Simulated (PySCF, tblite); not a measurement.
# C6H11B+ (doublet): geometry, infrared bands and EPR parameters

Aim: predict the infrared bands and EPR parameters of C6H11B+ (doublet) (`[CH2+][C]=CCB(C)C`).

The runs use tblite 0.8.0 and PySCF 2.14.0, with density-fitted response routines of our own; the level of theory stands in each step. All values are computed, except where a source is named. Atoms are numbered from 0 throughout.

## 1. The molecule as given

18 atoms, charge 1, multiplicity 2; geometry from: force field or distance geometry start.

Bonds of the start (Å): C0–C1 1.47, C1–C2 1.33, C2–C3 1.49, C3–B4 1.59, B4–C5 1.60, B4–C6 1.59, C0–H7 1.09, C0–H8 1.08, C2–H9 1.08, C3–H10 1.12, C3–H11 1.12, C5–H12 1.11, C5–H13 1.11, C5–H14 1.12, C6–H15 1.12, C6–H16 1.11, C6–H17 1.10.

## 2. Optimising the geometry with GFN2-xTB

Job settings and geometry (Å):

```
{"job": {"kind": "relax", "xc": "GFN2-xTB", "basis": "xTB"}, "charge": 1, "multiplicity": 2}
C      3.073600     1.105600    -0.883500
C      1.963500     0.654200    -0.038400
C      1.407500    -0.546600    -0.192100
C      0.281900    -0.984000     0.688500
B     -1.079900    -0.234900     0.348200
C     -1.765500    -0.430200    -1.087500
C     -1.753300     0.727700     1.412800
H      3.506300     2.088600    -0.709600
H      3.453500     0.484700    -1.681700
H      1.742800    -1.213000    -0.969700
H      0.116700    -2.083200     0.560000
H      0.551400    -0.817700     1.761600
H     -2.787600    -0.838900    -0.942300
H     -1.159900    -1.132500    -1.706300
H     -1.824800     0.558500    -1.600600
H     -2.002800     0.142700     2.340000
H     -2.683300     1.172000     1.008900
H     -1.048700     1.533000     1.680300
```

Started as:

```sh
OMP_NUM_THREADS=1 python probes_run.py task.json out
```

One launch serves the whole session: the jobs run in the order shown.

Standard output:

```text
step      E/eV     max force
  0    -518.33898    6.256
  1    -519.06739    1.728
  2    -519.20463    1.069
  3    -519.30775    0.912
  4    -519.36800    0.922
  5    -519.52040    1.205
  6    -519.65447    1.153
  7    -519.78291    0.900
  8    -519.90936    1.126
  9    -520.02343    1.079
 10    -520.13729    0.948
 11    -520.22983    0.725
 12    -520.31027    0.688
 13    -520.36226    0.726
 14    -520.40788    0.558
 15    -520.43450    0.486
 16    -520.45685    0.511
 17    -520.47424    0.433
 18    -520.49982    0.310
 19    -520.51313    0.394
 20    -520.53282    0.342
 21    -520.54870    0.400
 22    -520.57088    0.468
 23    -520.59407    0.420
 24    -520.61237    0.399
 25    -520.62572    0.356
 26    -520.63635    0.295
 27    -520.65273    0.271
 28    -520.66504    0.257
 29    -520.68245    0.217
 30    -520.69259    0.233
 31    -520.70162    0.269
 32    -520.70994    0.416
 33    -520.71824    0.303
 34    -520.72635    0.193
 35    -520.73126    0.181
 36    -520.73561    0.169
 37    -520.74092    0.191
 38    -520.74509    0.158
 39    -520.74781    0.121
 40    -520.74963    0.122
 41    -520.75156    0.123
 42    -520.75473    0.165
 43    -520.75857    0.172
 44    -520.76115    0.143
 45    -520.76282    0.099
 46    -520.76426    0.112
 47    -520.76569    0.111
 48    -520.76669    0.086
 49    -520.76709    0.040
 50    -520.76723    0.036
 51    -520.76735    0.029
 52    -520.76759    0.050
 53    -520.76780    0.049
 54    -520.76799    0.030
 55    -520.76815    0.032
 56    -520.76835    0.037
 57    -520.76852    0.032
 58    -520.76863    0.022
 59    -520.76869    0.016
 60    -520.76873    0.016
 61    -520.76877    0.017
 62    -520.76881    0.013
 63    -520.76883    0.009
```

Step by step: (not every step is listed)

```csv
step,energy from step 0 (eV),largest force (eV/Å)
0,0.0000,6.2558
1,-0.7284,1.7282
2,-0.8656,1.0692
3,-0.9688,0.9120
4,-1.0290,0.9221
5,-1.1814,1.2050
6,-1.3155,1.1528
7,-1.4439,0.9005
8,-1.5704,1.1264
13,-2.0233,0.7261
18,-2.1608,0.3096
23,-2.2551,0.4198
28,-2.3261,0.2569
33,-2.3793,0.3032
38,-2.4061,0.1578
43,-2.4196,0.1721
48,-2.4277,0.0865
53,-2.4288,0.0488
58,-2.4297,0.0220
59,-2.4297,0.0157
60,-2.4298,0.0159
61,-2.4298,0.0171
62,-2.4298,0.0129
63,-2.4298,0.0095
```

Close pairs (by a distance rule), those that changed most:

```csv
bond,before (Å),after (Å),change (Å)
C0–C1,1.466,1.280,-0.187
C3–B4,1.591,1.656,+0.065
B4–C5,1.603,1.545,-0.058
C2–C3,1.495,1.453,-0.042
C6–H15,1.124,1.091,-0.033
C3–H11,1.119,1.087,-0.032
B4–C6,1.585,1.555,-0.030
C5–H13,1.115,1.088,-0.027
```

The end geometry stands in the next job.

## 3. Harmonic vibrations with GFN2-xTB

Job settings and geometry (Å):

```
{"job": {"kind": "ir", "xc": "GFN2-xTB", "basis": "xTB"}, "charge": 1, "multiplicity": 2}
C      3.225058     1.062186    -0.647356
C      2.232099     0.255713    -0.619102
C      1.227561    -0.615336    -0.584177
C      0.371329    -0.817702     0.572101
B     -1.132873    -0.189468     0.279480
C     -1.873589    -0.509786    -1.038369
C     -1.662544     0.669269     1.463207
H      3.187287     2.023724    -1.142381
H      4.179088     0.833619    -0.189538
H      1.026457    -1.198460    -1.475797
H      0.109385    -1.870498     0.704335
H      0.799321    -0.409379     1.483790
H     -2.918778    -0.754871    -0.843825
H     -1.463903    -1.311668    -1.648124
H     -1.902402     0.381194    -1.670243
H     -1.840910     0.044849     2.339727
H     -2.605259     1.154303     1.212435
H     -0.966086     1.438634     1.792180
```

Standard output:

```text
mode    cm-1     km/mol
  1      33.4      0.41
  2      42.8      0.82
  3      61.7      0.89
  4     105.9      2.74
  5     173.0      1.46
  6     202.5      3.03
  7     276.8      2.46
  8     293.1      3.94
  9     317.1     16.76
 10     344.6      0.23
 11     412.9     41.97
 12     500.4      0.64
 13     644.3      5.02
 14     694.0      2.69
 15     757.6      5.31
 16     812.5      3.66
 17     820.8      8.88
 18     825.3     38.49
 19     829.9      2.47
 20     849.9    164.89
 21     856.8     93.78
 22     970.7      7.71
 23    1009.6    368.27
 24    1081.4     11.04
 25    1131.0      9.04
 26    1156.2    270.43
 27    1195.3     28.32
 28    1239.5    138.62
 29    1338.5     14.93
 30    1345.0     61.08
 31    1364.4     14.29
 32    1396.4     14.18
 33    1417.4     38.36
 34    1424.6      5.37
 35    1431.4     20.16
 36    1439.6     44.82
 37    1961.5    481.73
 38    2950.5     11.78
 39    2979.0      1.33
 40    2998.8      1.77
 41    3004.2     15.35
 42    3013.1     27.90
 43    3022.2     46.42
 44    3024.6      8.79
 45    3028.7     14.33
 46    3033.0    130.13
 47    3038.8      7.50
 48    3042.5      2.68
```

Hardware: 1 thread of Arm Neoverse V2, shared host.

The strongest bands and the atoms that carry them (share of the mass-weighted mode):

```csv
cm⁻¹,km/mol,atoms
850,164.9,"B4 15 %, H7 10 %"
857,93.8,"H8 29 %, H7 28 %, C0 17 %"
1010,368.3,"B4 39 %, C6 14 %, H16 12 %"
1156,270.4,"B4 52 %, C5 12 %"
1240,138.6,"H8 31 %, H7 30 %, H9 19 %"
1345,61.1,C2 16 %
1962,481.7,"C1 67 %, C0 22 %"
3033,130.1,"H7 66 %, H8 26 %"
```

## 4. g tensor and hyperfine couplings: B3LYP/pcH-1

The job, as its differences from that of step 3:

```diff
@@ -1,2 +1,2 @@
-{"job": {"kind": "ir", "xc": "GFN2-xTB", "basis": "xTB"}, "charge": 1, "multiplicity": 2}
+{"job": {"kind": "epr", "basis": "pcH-1"}, "charge": 1, "multiplicity": 2}
 C      3.225058     1.062186    -0.647356
```

With the program's defaults for keys left out, this is: UKS B3LYP, pcH-1 on B C H, non-relativistic, mean-field spin-orbit, GIAO.

Standard output:

```text
UKS, coarse grid
  cycle   1  E = -259.71583260  |g| = 3.78e-01
  cycle   2  E = -259.61392455  |g| = 5.62e-01
  cycle   3  E = -259.77784567  |g| = 1.37e-01
  cycle   4  E = -259.78826750  |g| = 3.51e-02
  cycle   5  E = -259.78883292  |g| = 1.36e-02
  cycle   6  E = -259.78893876  |g| = 3.14e-03
  cycle   7  E = -259.78894622  |g| = 2.09e-03
  cycle   8  E = -259.78894861  |g| = 8.05e-04
UKS, final grid
  cycle   1  E = -259.78893965  |g| = 1.23e-03
  cycle   2  E = -259.78893770  |g| = 2.30e-03
  cycle   3  E = -259.78894062  |g| = 1.65e-04
  cycle   4  E = -259.78894065  |g| = 1.42e-04
  cycle   5  E = -259.78894068  |g| = 6.02e-05
  cycle   6  E = -259.78894068  |g| = 1.64e-05
E = -259.78894068 Eh   <S^2> = 0.7542 (exact 0.7500)
g shifts (ppm)      1          2          3
  rmc          -145       -145       -145
  gc              3         -7         41
  oz_so          45        361       1126
  total         -97        208       1021
hyperfine (MHz)  atom isotope    a_iso     a_fc   dipolar eigenvalues
    0   13C     -24.10     -24.10     -9.69     -2.62     12.31
    1   13C      13.42      13.42    -36.01    -32.35     68.36
    2   13C      -2.52      -2.52    -22.41    -17.97     40.37
    3   13C       3.77       3.77    -21.05    -19.85     40.91
    4   11B       5.80       5.80    -13.21    -12.53     25.74
    5   13C      -2.26      -2.26     -1.76     -1.43      3.20
    6   13C      14.29      14.29     -5.61     -5.44     11.04
    7    1H      99.81      99.81     -6.34     -3.02      9.36
    8    1H      99.61      99.61     -6.37     -2.98      9.35
    9    1H       0.54       0.54     -9.19     -5.08     14.27
   10    1H      64.98      64.98     -9.94     -4.65     14.59
   11    1H      -2.22      -2.22     -6.98     -3.34     10.33
   12    1H       8.11       8.11     -1.75     -0.66      2.41
   13    1H      10.82      10.82     -2.39     -1.07      3.46
   14    1H       8.94       8.94     -2.02      0.04      1.98
   15    1H      -4.02      -4.02     -3.53     -0.87      4.40
   16    1H      51.53      51.53     -3.41     -1.23      4.64
   17    1H      -2.59      -2.59     -3.75     -0.39      4.15
```

It took 56 s on 1 thread of Arm Neoverse V2, shared host; peak memory 0.97 GiB.

Principal g values 2.00222, 2.00253, 2.00334; g(iso) = 2.00270, against 2.00232 for a free electron.

Hyperfine couplings; where a row names several nuclei, a(iso) is their mean (it holds for fast rotation or exchange) and the dipolar term the largest among them:

```csv
nuclei,isotope,a(iso) (MHz),"a(iso) (G, at g = 2.0023)",largest dipolar term (MHz)
"H7, H8",1H,99.7,35.6,9.4
"H10, H11",1H,31.4,11.2,14.6
C0,13C,-24.1,-8.6,12.3
C1,13C,13.4,4.8,68.4
"H12, H13, H14, H15, H16, H17",1H,12.1,4.3,4.6
"C5, C6",13C,6.0,2.1,11.0
B4,11B,5.8,2.1,25.7
C3,13C,3.8,1.3,40.9
C2,13C,-2.5,-0.9,40.4
H9,1H,0.5,0.2,14.3
```

Mulliken spin populations:

C0 0.01; C1 0.39; C2 0.19; C3 0.14; B4 0.11; C5 0.01; C6 0.04; H7 0.04; H8 0.04; H9 0.00; H10 0.02; H11 0.00; H12 0.00; H13 0.00; H14 0.00; H15 0.00; H16 0.02; H17 0.00

In first order the couplings over 0.8 MHz of 1H, 11B give 252 distinct lines over 125.7 G, if the averaged nuclei exchange fast.

Orbitals, density, ELF and potential are computed afterwards from the orbital file.

ELF in a plane through or near 6 of the atoms.

Values, 10 rows by 14 columns:
```
0.00 0.00 0.00 0.00 0.00 0.00 0.00 0.00 0.00 0.00 0.00 0.00 0.00 0.00
0.00 0.00 0.00 0.00 0.00 0.00 0.00 0.00 0.02 0.01 0.00 0.00 0.00 0.00
0.00 0.00 0.00 0.00 0.00 0.00 0.00 0.53 0.58 0.33 0.05 0.00 0.00 0.00
0.00 0.00 0.36 0.30 0.35 0.04 0.03 0.14 0.68 0.78 0.14 0.00 0.00 0.00
0.00 0.02 0.99 0.97 0.83 0.49 0.09 0.33 0.91 0.52 0.09 0.00 0.00 0.00
0.00 0.01 0.56 0.63 0.62 0.88 0.58 0.52 0.22 0.34 0.08 0.00 0.00 0.00
0.00 0.00 0.05 0.50 0.61 0.41 0.73 0.05 0.58 0.89 0.99 0.08 0.00 0.00
0.00 0.00 0.00 0.02 0.01 0.41 0.78 0.26 1.00 0.38 0.62 0.00 0.00 0.00
0.00 0.00 0.00 0.00 0.00 0.00 0.00 0.06 0.75 0.06 0.00 0.00 0.00 0.00
0.00 0.00 0.00 0.00 0.00 0.00 0.00 0.00 0.00 0.00 0.00 0.00 0.00 0.00
```
The map spans 13.6 Å across and 9.6 Å up, centred on the molecule. Atoms in the plane (x, y in Å): C1 (-2.3, -0.2), B4 (1.2, 0.1), C6 (1.8, 1.4), H8 (-4.2, 0.6), H12 (2.8, -1.4), H13 (1.3, -2.2).

log10 of the density (e/Å³) in the same plane.

Ten even steps from '0' (-4.0) to '9' (1.7):
```
0000000000000000000000000000
0000000000000000000000000000
0000000000000012222100000000
0000000000000123333211000000
0000001111001244554432000000
0000122222112345666532100000
0002344443333346777643100000
0013455554434456787643100000
0023577666545556776543100000
0023567777655566865432100000
0013456779776666765433100000
0012345667776556776643100000
0001234455666556777754200000
0000123344565446776654200000
0000012223444445765543100000
0000000112333345554332000000
0000000000111123433210000000
0000000000000012221100000000
0000000000000000000000000000
0000000000000000000000000000
```
The map spans 13.6 Å across and 9.6 Å up, centred on the molecule. Atoms in the plane (x, y in Å): C1 (-2.3, -0.2), B4 (1.2, 0.1), C6 (1.8, 1.4), H8 (-4.2, 0.6), H12 (2.8, -1.4), H13 (1.3, -2.2).

On the surface of density 0.002 e/bohr³ the electrostatic potential runs from 3.33 to 5.57 V.

The spin density lies nearest to C1 31 %; C2 17 %; C3 13 %; B4 10 %.

## 5. Summary of results

```
                                 quantity                   value
strongest single infrared mode (GFN2-xTB)   1962 cm⁻¹, 482 km/mol
             zero-point energy (GFN2-xTB)           91.3 kcal/mol
                           g(iso) (B3LYP)                 2.00270
                                     ⟨S²⟩      0.754 (exact 0.75)
       largest a(iso) (averaged by class)  1H on H7, H8, 99.7 MHz
```

**Reading.** Over 63 steps the energy fell by 2.430 eV; of the close pairs, C0–C1 changed most, 1.466 to 1.280 Å. No mode is imaginary among the 48: a minimum at this level. The strongest single mode, at 1962 cm⁻¹, moves mainly C1. Unscaled tight-binding wavenumbers are off by several per cent, some by more. Its intensities can rank the bands wrongly. The largest share of the spin, 0.39 e, sits on C1. The isotropic g lies 0.4 ppt above the free-electron value.
